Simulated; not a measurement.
# IrRu3: properties of a relaxed candidate, part 4 of 4

Aim: for this structure of IrRu3, compute bands, density of states and charges, tighten the relaxation, compute its phonons and get its elastic tensor.

DFT PBE, scalar-relativistic, plane waves, PAW.

## 7. Strained cells: the elastic tensor

File input.yaml:

```yaml
crystal:
  lattice:
    - [2.7062003905, -3.8280552289, 0.0]
    - [2.7062003905, 3.8280552289, 0.0]
    - [0.0, 0.0, 2.7040508923]
  atoms:
    - { symbol: Ru, position: [0.0, 0.5, 0.0] }
    - { symbol: Ru, position: [0.5, 0.5, 0.5] }
    - { symbol: Ru, position: [0.5, 0.0, 0.0] }
    - { symbol: Ir, position: [0.0, 0.0, 0.5] }
basis:
  ecutwfc: 420
kpoints:
  mp_grid: { grid: [10, 10, 18] }
hamiltonian:
  xc: pbe
scf:
  occupations: { method: fermi_dirac, width: 0.15 }
output:
  forces: true
  stress: true
  eigenvalues: true
elastic:
  mode: relaxed_ion
  amplitude: 0.005
  stencil: two_point
```

On the command line:

```sh
$ dft run input.yaml --threads 1 --pin off --max-ram 3072MiB --backend cpu --events-out ev --progress --plain --runs-dir out
```

Log:

```text
Warning: RAYON_NUM_THREADS=1 ignored (pool sized by the plan → 1); use --threads N
band count auto-derived: 41 (N_el = 65.0; filled up to band 33; 39 by the electrons, moments and atoms)
Engine: dft, x86_64-unknown-linux-gnu
Pseudopotentials: kind: paw
Pseudopotential: Ru, paw, valence charge 16, recommended cutoff 420 eV (normal), Ru.paw
Pseudopotential: Ir, paw, valence charge 17, recommended cutoff 420 eV (normal), Ir.paw
Functional definition: PBE
  parameter kappa = 0.804
  parameter beta = 0.06672455060314922
  exchange = pbe_x(kappa = kappa, mu = beta*pi^2/3)
  correlation = pbe_c(beta = beta)
Crystal: 4 atoms, lattice volume = 56.025 Å³
Basis set: ecut = 420 eV, 1081 PW (Γ), exchange–correlation on 64×64×40 points (8 copies of the dense FFT grid, shifted against one another)
Bands: 41, of which v1, the nominal top of the filled ones, is band 33 counted from 1 (32 counted from 0)
Symmetry: 8 space group operations
Space group: Cmmm (ITA 65), of the structure as read, at distance tolerance 3.8e-5 Å
k-points: 310 of 1800
Non-local potential: Ru, projectors of the file, l = 0: 3, l = 1: 2, l = 2: 2, l = 3: 1
Non-local potential: Ir, projectors of the file, l = 0: 3, l = 1: 2, l = 2: 2, l = 3: 1
PAW form: soft (Blöchl's): semilocal exchange-correlation on the pseudo side does not see the compensation charge
PAW one-centre angular grid: Ru, 590 points (default); XC on 64 Gauss nodes
PAW one-centre angular grid: Ir, 590 points (default); XC on 64 Gauss nodes
Initial density: superposition of atomic densities (neutral atoms: chi_scale 0, normalization atom), corrected by the library's trained network
Initial wavefunctions: pseudopotential atomic-orbital guess
Functional: x = pbe(κ = 0.804, μ = 0.2195149727645171), c = pbe(β = 0.06672455060314922)
SCF iter   1: F=—  HF=-29571.401461 eV  |F-HF|=—  |Δ(HF+E_count)|=         —  Δρ=6.15e-3  dr2=1.23e-2  ethr=1.77e-3  ⟨swp⟩=5.2  Hψ=41433  notcnv=0
preconditioner: auto → Kerker (q_TF=auto, 2.797 Å⁻¹)  [metal: Δε(μ)=0.005 eV  Ē_g=6.624 eV  σ=0.150 eV  W_gap=0.01  n_scr=22 (ndim 8)  ℏωp=28.5 eV  f_vac=0.000  D(μ)=4.11/eV (n_scr^D=48)]
SCF iter   2: F=—  HF=-29571.404970 eV  |F-HF|=—  |Δ(HF+E_count)|=   3.51e-3  Δρ=3.41e-3  dr2=3.86e-3  ethr=1.89e-5  ⟨swp⟩=2.1  Hψ=24342  notcnv=0
SCF iter   3: F=—  HF=-29571.405522 eV  |F-HF|=—  |Δ(HF+E_count)|=   5.52e-4  Δρ=3.05e-4  dr2=4.25e-5  ethr=5.94e-6  ⟨swp⟩=1.1  Hψ=12736  notcnv=0
SCF iter   4: F=—  HF=-29571.405543 eV  |F-HF|=—  |Δ(HF+E_count)|=   2.17e-5  Δρ=1.09e-4  dr2=1.14e-5  ethr=6.54e-8  ⟨swp⟩=2.0  Hψ=22414  notcnv=0
SCF iter   5: F=—  HF=-29571.405544 eV  |F-HF|=—  |Δ(HF+E_count)|=   2.47e-7  Δρ=3.28e-5  dr2=3.73e-7  ethr=1.75e-8  ⟨swp⟩=2.3  Hψ=17254  notcnv=0
SCF iter   6: F=—  HF=-29571.405540 eV  |F-HF|=—  |Δ(HF+E_count)|=   3.34e-6  Δρ=7.58e-6  dr2=2.82e-8  ethr=5.74e-10  ⟨swp⟩=2.3  Hψ=20325  notcnv=0
SCF iter   7: F=—  HF=-29571.405540 eV  |F-HF|=—  |Δ(HF+E_count)|=  4.87e-10  Δρ=1.83e-6  dr2=1.29e-9  ethr=4.33e-11  ⟨swp⟩=1.8  Hψ=15894  notcnv=0
SCF iter   8: F=—  HF=-29571.405540 eV  |F-HF|=—  |Δ(HF+E_count)|=  1.46e-11  Δρ=3.08e-7  dr2=4.53e-11  ethr=1.98e-12  ⟨swp⟩=2.3  Hψ=18926  notcnv=0
SCF iter   9: F=—  HF=-29571.405540 eV  |F-HF|=—  |Δ(HF+E_count)|=  1.09e-11  Δρ=6.20e-8  dr2=1.58e-12  ethr=6.97e-14 (applied; sched 1.00e-12)  ⟨swp⟩=2.3  Hψ=20979  notcnv=0
SCF iter  10: F=—  HF=-29571.405540 eV  |F-HF|=—  |Δ(HF+E_count)|=  7.28e-12  Δρ=1.34e-8  dr2=1.23e-13  ethr=1.00e-12  ⟨swp⟩=4.0  Hψ=44914  notcnv=0
[... 1 line left out ...]
SCF 1 converged in 11 iterations: F = -29571.405540 eV  dr2 = 5.36e-15
Crystal: 4 atoms, lattice volume = 55.745 Å³
Basis set: ecut = 420 eV, 1077 PW (Γ), exchange–correlation on 64×64×40 points (8 copies of the dense FFT grid, shifted against one another)
Initial density: handed on by an earlier stage of this run
Initial wavefunctions: those handed on with the density
[... 2 lines left out ...]
preconditioner: auto → Kerker (q_TF=auto, 2.799 Å⁻¹)  [metal: Δε(μ)=0.002 eV  Ē_g=6.668 eV  σ=0.150 eV  W_gap=0.00  n_scr=22 (ndim 8)  ℏωp=28.6 eV  f_vac=0.000  D(μ)=4.07/eV (n_scr^D=48)]
[... 8 lines left out ...]
SCF 2 converged in 9 iterations: F = -29571.402781 eV  dr2 = 5.07e-15
Crystal: 4 atoms, lattice volume = 56.305 Å³
Basis set: ecut = 420 eV, 1093 PW (Γ), exchange–correlation on 64×64×40 points (8 copies of the dense FFT grid, shifted against one another)
[... 2 lines left out ...]
preconditioner: auto → Kerker (q_TF=auto, 2.794 Å⁻¹)  [metal: Δε(μ)=0.001 eV  Ē_g=6.585 eV  σ=0.150 eV  W_gap=0.00  n_scr=22 (ndim 8)  ℏωp=28.4 eV  f_vac=0.000  D(μ)=4.14/eV (n_scr^D=48)]
[... 6 lines left out ...]
SCF 3 converged in 7 iterations: F = -29571.402852 eV  dr2 = 7.22e-15
Basis set: ecut = 420 eV, 1073 PW (Γ), exchange–correlation on 64×64×40 points (8 copies of the dense FFT grid, shifted against one another)
[... 2 lines left out ...]
preconditioner: auto → Kerker (q_TF=auto, 2.799 Å⁻¹)  [metal: Δε(μ)=0.010 eV  Ē_g=6.671 eV  σ=0.150 eV  W_gap=0.02  n_scr=22 (ndim 8)  ℏωp=28.6 eV  f_vac=0.000  D(μ)=4.07/eV (n_scr^D=48)]
[... 8 lines left out ...]
SCF 4 converged in 9 iterations: F = -29571.403272 eV  dr2 = 1.41e-14
Basis set: ecut = 420 eV, 1089 PW (Γ), exchange–correlation on 64×64×40 points (8 copies of the dense FFT grid, shifted against one another)
[... 2 lines left out ...]
preconditioner: auto → Kerker (q_TF=auto, 2.794 Å⁻¹)  [metal: Δε(μ)=0.001 eV  Ē_g=6.581 eV  σ=0.150 eV  W_gap=0.00  n_scr=22 (ndim 8)  ℏωp=28.4 eV  f_vac=0.000  D(μ)=4.14/eV (n_scr^D=48)]
[... 6 lines left out ...]
SCF 5 converged in 7 iterations: F = -29571.403303 eV  dr2 = 9.11e-15
[... 2 lines left out ...]
preconditioner: auto → Kerker (q_TF=auto, 2.799 Å⁻¹)  [metal: Δε(μ)=0.003 eV  Ē_g=6.670 eV  σ=0.150 eV  W_gap=0.00  n_scr=22 (ndim 8)  ℏωp=28.6 eV  f_vac=0.000  D(μ)=4.06/eV (n_scr^D=48)]
[... 7 lines left out ...]
SCF 6 converged in 8 iterations: F = -29571.402775 eV  dr2 = 7.93e-14
[... 2 lines left out ...]
preconditioner: auto → Kerker (q_TF=auto, 2.794 Å⁻¹)  [metal: Δε(μ)=0.002 eV  Ē_g=6.584 eV  σ=0.150 eV  W_gap=0.00  n_scr=22 (ndim 8)  ℏωp=28.4 eV  f_vac=0.000  D(μ)=4.14/eV (n_scr^D=48)]
[... 6 lines left out ...]
SCF 7 converged in 7 iterations: F = -29571.402840 eV  dr2 = 6.18e-15
Basis set: ecut = 420 eV, 1087 PW (Γ), exchange–correlation on 64×64×40 points (8 copies of the dense FFT grid, shifted against one another)
Symmetry: 4 space group operations
k-points: 502 of 1800
[... 2 lines left out ...]
preconditioner: auto → Kerker (q_TF=auto, 2.797 Å⁻¹)  [metal: Δε(μ)=0.003 eV  Ē_g=6.626 eV  σ=0.150 eV  W_gap=0.01  n_scr=22 (ndim 8)  ℏωp=28.5 eV  f_vac=0.000  D(μ)=4.10/eV (n_scr^D=48)]
[... 6 lines left out ...]
SCF 8 converged in 7 iterations: F = -29571.404412 eV  dr2 = 2.02e-14
[... 7 lines left out ...]
SCF 9 converged in 6 iterations: F = -29571.404412 eV  dr2 = 9.88e-14
[... 2 lines left out ...]
preconditioner: auto → Kerker (q_TF=auto, 2.797 Å⁻¹)  [metal: Δε(μ)=0.001 eV  Ē_g=6.628 eV  σ=0.150 eV  W_gap=0.00  n_scr=22 (ndim 8)  ℏωp=28.5 eV  f_vac=0.000  D(μ)=4.10/eV (n_scr^D=48)]
[... 7 lines left out ...]
SCF 10 converged in 8 iterations: F = -29571.404883 eV  dr2 = 3.09e-15
[... 7 lines left out ...]
SCF 11 converged in 6 iterations: F = -29571.404883 eV  dr2 = 4.61e-14
Basis set: ecut = 420 eV, 1083 PW (Γ), exchange–correlation on 64×64×40 points (8 copies of the dense FFT grid, shifted against one another)
k-points: 520 of 1800
[... 2 lines left out ...]
preconditioner: auto → Kerker (q_TF=auto, 2.797 Å⁻¹)  [metal: Δε(μ)=0.000 eV  Ē_g=6.627 eV  σ=0.150 eV  W_gap=0.00  n_scr=22 (ndim 8)  ℏωp=28.5 eV  f_vac=0.000  D(μ)=4.10/eV (n_scr^D=48)]
[... 4 lines left out ...]
SCF iter   6: F=—  HF=-29571.404414 eV  |F-HF|=—  |Δ(HF+E_count)|=  5.46e-11  Δρ=1.99e-7  dr2=1.64e-11  ethr=7.83e-13 (applied; sched 1.00e-12)  ⟨swp⟩=1.1  Hψ=21768  notcnv=0
SCF iter   7: F=—  HF=-29571.404414 eV  |F-HF|=—  |Δ(HF+E_count)|=  7.28e-12  Δρ=4.14e-8  dr2=1.16e-12  ethr=2.53e-14 (applied; sched 1.00e-12)  ⟨swp⟩=2.4  Hψ=34261  notcnv=0  defer=4
SCF iter   8: F=-29571.404414 eV  HF=-29571.404414 eV  |F-HF|=0.00e0  |Δ(HF+E_count)|=    0.00e0  Δρ=7.98e-9  dr2=3.54e-14  ethr=1.00e-12  ⟨swp⟩=4.0  Hψ=71313  notcnv=0
SCF 12 converged in 8 iterations: F = -29571.404414 eV  dr2 = 3.54e-14
iter 1 solved again at ethr=9.17e-11 eV; its pass at ethr=3.10e-3 eV (dr2=5.96e-8 eV) is discarded
SCF iter   1: F=—  HF=-29571.404371 eV  |F-HF|=—  |Δ(HF+E_count)|=         —  Δρ=2.53e-5  dr2=5.88e-8  ethr=9.17e-11  ⟨swp⟩=2.9  Hψ=92170  notcnv=0
SCF iter   2: F=—  HF=-29571.404413 eV  |F-HF|=—  |Δ(HF+E_count)|=   4.28e-5  Δρ=1.28e-5  dr2=1.69e-8  ethr=9.05e-11  ⟨swp⟩=2.8  Hψ=38610  notcnv=0
SCF iter   3: F=—  HF=-29571.404414 eV  |F-HF|=—  |Δ(HF+E_count)|=   1.44e-7  Δρ=1.00e-6  dr2=5.27e-10  ethr=2.59e-11  ⟨swp⟩=2.1  Hψ=29779  notcnv=0
SCF iter   4: F=—  HF=-29571.404414 eV  |F-HF|=—  |Δ(HF+E_count)|=  1.82e-11  Δρ=2.67e-7  dr2=2.33e-11  ethr=8.11e-13 (applied; sched 1.00e-12)  ⟨swp⟩=1.8  Hψ=26233  notcnv=0
SCF iter   5: F=—  HF=-29571.404414 eV  |F-HF|=—  |Δ(HF+E_count)|=  2.18e-11  Δρ=7.28e-8  dr2=2.84e-12  ethr=3.58e-14 (applied; sched 1.00e-12)  ⟨swp⟩=2.1  Hψ=34037  notcnv=0  defer=4
SCF iter   6: F=-29571.404414 eV  HF=-29571.404414 eV  |F-HF|=7.28e-12  |Δ(HF+E_count)|=  7.28e-12  Δρ=1.86e-8  dr2=8.76e-14  ethr=1.00e-12  ⟨swp⟩=3.0  Hψ=79026  notcnv=0
SCF 13 converged in 6 iterations: F = -29571.404414 eV  dr2 = 8.76e-14
SCF converged after 11 iterations
Free energy (F): -29571.405540 eV
Harris-Foulkes:  -29571.405540 eV  (|F-HF|=3.64e-12)
Internal energy: -29571.098687 eV  (E = F + TS)
E sigma→0 (E₀):  -29571.252114 eV
Entropy (-TS):   -0.306853 eV (-76.713 meV/atom)
Fermi energy:    23.428131 eV
--- Per-component energies (eV) ---
  E_band       = -276.830604
  E_kinetic    = 2162.828336
  E_local      = -4925.427205  (includes V_loc(G=0)·N_el)
  E_nonlocal   = 1102.212084
  E_hartree    = 1648.547721
  E_xc         = -838.937883
  E_vxc        = -1016.883942  (∫ρ·V_xc dr)
  E_paw        = -19605.477288  (= ΣΔE_a)
  E_vpaw       = -896.654853  (= ΣTr[D̂ρ^β])
  E_aug_tail   = -0.000466  (compensation charges beyond the density's cutoff)
  E_ewald      = -9114.843985
  E_smearing   = -0.306853  (= −TS)
  E_closure    = 0.000000  (closes the sum)
  Σ components = -29571.405540   (vs F -29571.405540, Δ=0.00e0)
--- Forces (eV/Å), atoms counted from 1 ---
  atom   1  Ru    -0.00000000     0.00000000     0.00000000
  atom   2  Ru     0.00000000     0.00000000     0.00000000
  atom   3  Ru     0.00000000     0.00000000     0.00000000
  atom   4  Ir    -0.00000000     0.00000000     0.00000000
  max |Σ_I F_I| component: 6.31e-30 eV/Å
--- Stress (GPa, compression-positive) ---
       -0.004476       0.000000       0.000000
        0.000000      -0.005171       0.000000
        0.000000       0.000000      -0.006917
  P = ⅓ Tr σ = -0.0055 GPa (-0.055 kbar)
--- Band table (eV; the first three rows and the last of 310) ---
  k-point 0: bands = ["-69.1390", "-49.5735", "-49.4732", "-49.4080", "-26.0259", "-26.0148", "-25.8089", "-19.9724", "-19.7481", "-19.6420", "-19.3230", "-19.3164", "-19.1900", "-19.1036", "-19.0789", "-19.0646", "14.5707", "16.7405", "16.9600", "17.1172", "17.4768", "20.2693", "20.3228", "20.4230", "20.5157", "20.7238", "20.7815", "20.8415", "23.0697", "23.0699", "23.8889", "24.0732", "24.8342", "24.8992", "24.9135", "24.9608", "24.9911", "25.4461", "25.4536", "26.5658", "31.8286"]
  k-point 1: bands = ["-69.1383", "-49.5709", "-49.4716", "-49.4074", "-26.0241", "-26.0133", "-25.8222", "-19.9651", "-19.7424", "-19.6408", "-19.3373", "-19.3160", "-19.2057", "-19.1060", "-19.0837", "-19.0825", "14.6630", "16.8282", "17.0123", "17.1867", "17.5436", "20.2586", "20.3356", "20.3362", "20.5682", "20.7704", "20.7772", "20.8325", "23.0147", "23.0712", "23.3670", "23.4465", "24.7699", "24.7853", "24.8822", "24.9445", "25.4068", "25.5401", "25.6081", "27.3287", "31.7840"]
  k-point 2: bands = ["-69.1363", "-49.5634", "-49.4670", "-49.4057", "-26.0189", "-26.0088", "-25.8602", "-19.9438", "-19.7257", "-19.6370", "-19.3783", "-19.3147", "-19.2507", "-19.1341", "-19.1128", "-19.0982", "14.9328", "17.0658", "17.1766", "17.3865", "17.7431", "20.0776", "20.0902", "20.5347", "20.5981", "20.7096", "20.8995", "21.0003", "22.5883", "22.6060", "22.8972", "23.0880", "23.8104", "24.4944", "24.8320", "24.8968", "25.2904", "26.5304", "26.6488", "28.5293", "31.6555"]
  k-point 309: bands = ["-69.1158", "-49.4727", "-49.4207", "-49.4017", "-26.2483", "-25.9719", "-25.9664", "-19.9513", "-19.8936", "-19.7838", "-19.6337", "-19.4243", "-19.3146", "-19.2387", "-19.2323", "-19.1874", "16.6041", "16.7290", "16.8461", "17.1396", "17.3111", "17.6244", "20.3450", "20.4790", "20.5671", "20.6763", "23.8393", "24.1070", "24.7745", "24.8663", "24.9144", "24.9623", "24.9697", "24.9749", "25.4253", "25.4464", "25.4477", "25.4812", "26.5443", "26.6001", "31.5500"]
--- Elastic constants: 6 strain directions × 2 members + reference (group order 8) ---
  dense FFT box of the reference and of every strained cell: 32×32×20
  strains applied: 11, 22, 33, 23, 13, 12; error gains: componentwise 1.00 (the most a stress slope's error grows in a printed constant), spectral 1.00 (1 for all six strains in a standard setting)
  C = ∂σ_k/∂η_j (tension-positive GPa; Voigt order 11 22 33 23 13 12):
       622.708    214.044    107.691      0.000      0.000      0.000
       214.047    514.869    215.642      0.000      0.000      0.000
       107.676    215.620    624.447      0.000      0.000      0.000
         0.000      0.000      0.000    257.458      0.000      0.000
         0.000      0.000      0.000      0.000    149.844      0.000
         0.000      0.000      0.000      0.000      0.000    257.398
  reference stress σ⁰ (GPa):      0.004      0.005      0.007     -0.000     -0.000     -0.000
  C* (energy form; C + prestress term) asymmetry max|C*_kj − C*_jk| = 1.981e-2 GPa — a small one proves nothing (zero by symmetry where the batch's group is 432, −43m or m−3m); a large one is finite-difference/SCF noise where every solve meets its electron count
  moduli (Voigt/Reuss/Hill, GPa): K = 315.19/315.19/315.19   G = 214.58/200.21/207.40   E = 510.27   ν = 0.230
  mechanically stable: yes (min eigenvalue of sym C = 149.84 GPa)
  strain η (Voigt 11):  stress-route row diagonal C_11 = 622.71 GPa, energy-path curvature d²(F+E_count+ΔE)/dδ²/Ω₀ = 622.61 GPa
         δ    σ_11 (GPa)             F (eV)   n_scf  n_hpsi   n_pw
    -5.000e-3      -3.1836      -29571.4027807       9  222562   1124   relax 0 steps, max|allowed force component| 2.37e-29 eV/Å
     5.000e-3       3.0435      -29571.4028518       7  181446   1126   relax 0 steps, max|allowed force component| 2.53e-29 eV/Å
  strain η (Voigt 22):  stress-route row diagonal C_22 = 514.87 GPa, energy-path curvature d²(F+E_count+ΔE)/dδ²/Ω₀ = 514.83 GPa
         δ    σ_22 (GPa)             F (eV)   n_scf  n_hpsi   n_pw
    -5.000e-3      -2.6122      -29571.4032722       9  217418   1126   relax 0 steps, max|allowed force component| 1.89e-29 eV/Å
     5.000e-3       2.5365      -29571.4033034       7  185039   1126   relax 0 steps, max|allowed force component| 1.09e-28 eV/Å
  strain η (Voigt 33):  stress-route row diagonal C_33 = 624.45 GPa, energy-path curvature d²(F+E_count+ΔE)/dδ²/Ω₀ = 624.34 GPa
         δ    σ_33 (GPa)             F (eV)   n_scf  n_hpsi   n_pw
    -5.000e-3      -3.1908      -29571.4027752       8  216726   1126   relax 0 steps, max|allowed force component| 2.05e-28 eV/Å
     5.000e-3       3.0537      -29571.4028401       7  183600   1126   relax 0 steps, max|allowed force component| 7.89e-30 eV/Å
  strain η (Voigt 23):  stress-route row diagonal C_44 = 257.46 GPa, energy-path curvature d²(F+E_count+ΔE)/dδ²/Ω₀ = 257.47 GPa
         δ    σ_23 (GPa)             F (eV)   n_scf  n_hpsi   n_pw
    -5.000e-3      -1.2873      -29571.4044120       7  322586   1126   relax 0 steps, max|allowed force component| 6.31e-30 eV/Å
     5.000e-3       1.2873      -29571.4044120       6  293401   1126   relax 0 steps, max|allowed force component| 2.52e-29 eV/Å
  strain η (Voigt 13):  stress-route row diagonal C_55 = 149.84 GPa, energy-path curvature d²(F+E_count+ΔE)/dδ²/Ω₀ = 149.85 GPa
         δ    σ_13 (GPa)             F (eV)   n_scf  n_hpsi   n_pw
    -5.000e-3      -0.7492      -29571.4048829       8  325032   1126   relax 0 steps, max|allowed force component| 6.91e-29 eV/Å
     5.000e-3       0.7492      -29571.4048829       6  299831   1126   relax 0 steps, max|allowed force component| 6.84e-29 eV/Å
  strain η (Voigt 12):  stress-route row diagonal C_66 = 257.40 GPa, energy-path curvature d²(F+E_count+ΔE)/dδ²/Ω₀ = 257.39 GPa
         δ    σ_12 (GPa)             F (eV)   n_scf  n_hpsi   n_pw
    -5.000e-3      -1.2870      -29571.4044135       8  342520   1126   relax 0 steps, max|allowed force component| 2.37e-30 eV/Å
     5.000e-3       1.2870      -29571.4044135       6  306421   1126   relax 0 steps, max|allowed force component| 1.85e-29 eV/Å
```

It took 9.4 min on 1 thread of AMD EPYC 7R43 (Zen 3), shared host; peak memory 1.3 GiB.

What follows for a polycrystal (Hill averages; density 14.684 g/cm³):

| quantity | value |
| --- | --- |
| bulk modulus B | 315.2 GPa |
| shear modulus G | 207.4 GPa |
| B/G | 1.52 |
| universal anisotropy index | 0.36 |
| sound speeds v_l, v_t | 6348, 3758 m/s |
| Debye temperature Θ | 514 K |

Young's modulus by Cartesian direction:

| direction | E (GPa) |
| --- | --- |
| (1, 0, 0) | 533 |
| (0, 1, 0) | 389 |
| (0, 0, 1) | 534 |
| (1, 1, 0) | 586 |
| (1, 0, 1) | 388 |
| (0, 1, 1) | 587 |
| (1, 1, 1) | 511 |

## 8. Results

This closing draws on all 4 parts.

```
                    quantity                          value
                         gap                   none (metal)
   states at the Fermi level           3.42 per eV per cell
               Bader charges  Ru +0.07 to +0.13, Ir -0.33 e
 C11, C12, C44 (relaxed-ion)              623, 214, 257 GPa
 C33, C13, C66 (relaxed-ion)              624, 108, 257 GPa
B, G, E (Hill) (relaxed-ion)              315, 207, 510 GPa
 Poisson ratio (relaxed-ion)                           0.23
           Debye temperature                          514 K
```

Bands cross the Fermi level: a metal at this level of theory. Of the projected weight within 0.25 eV of the Fermi level, the largest part is Ru 4d (78 %). Bader charges go up to 0.3 e. It is stable against strain: the least eigenvalue of C is 150 GPa. By Pugh's rule of thumb B/G = 1.52 (under 1.75) points to a brittle solid; Young's modulus ranges from about 388 to 607 GPa with direction. Spin-orbit coupling is left out, which matters for the bands of Ir. For a metal these values are sensitive to the k mesh.
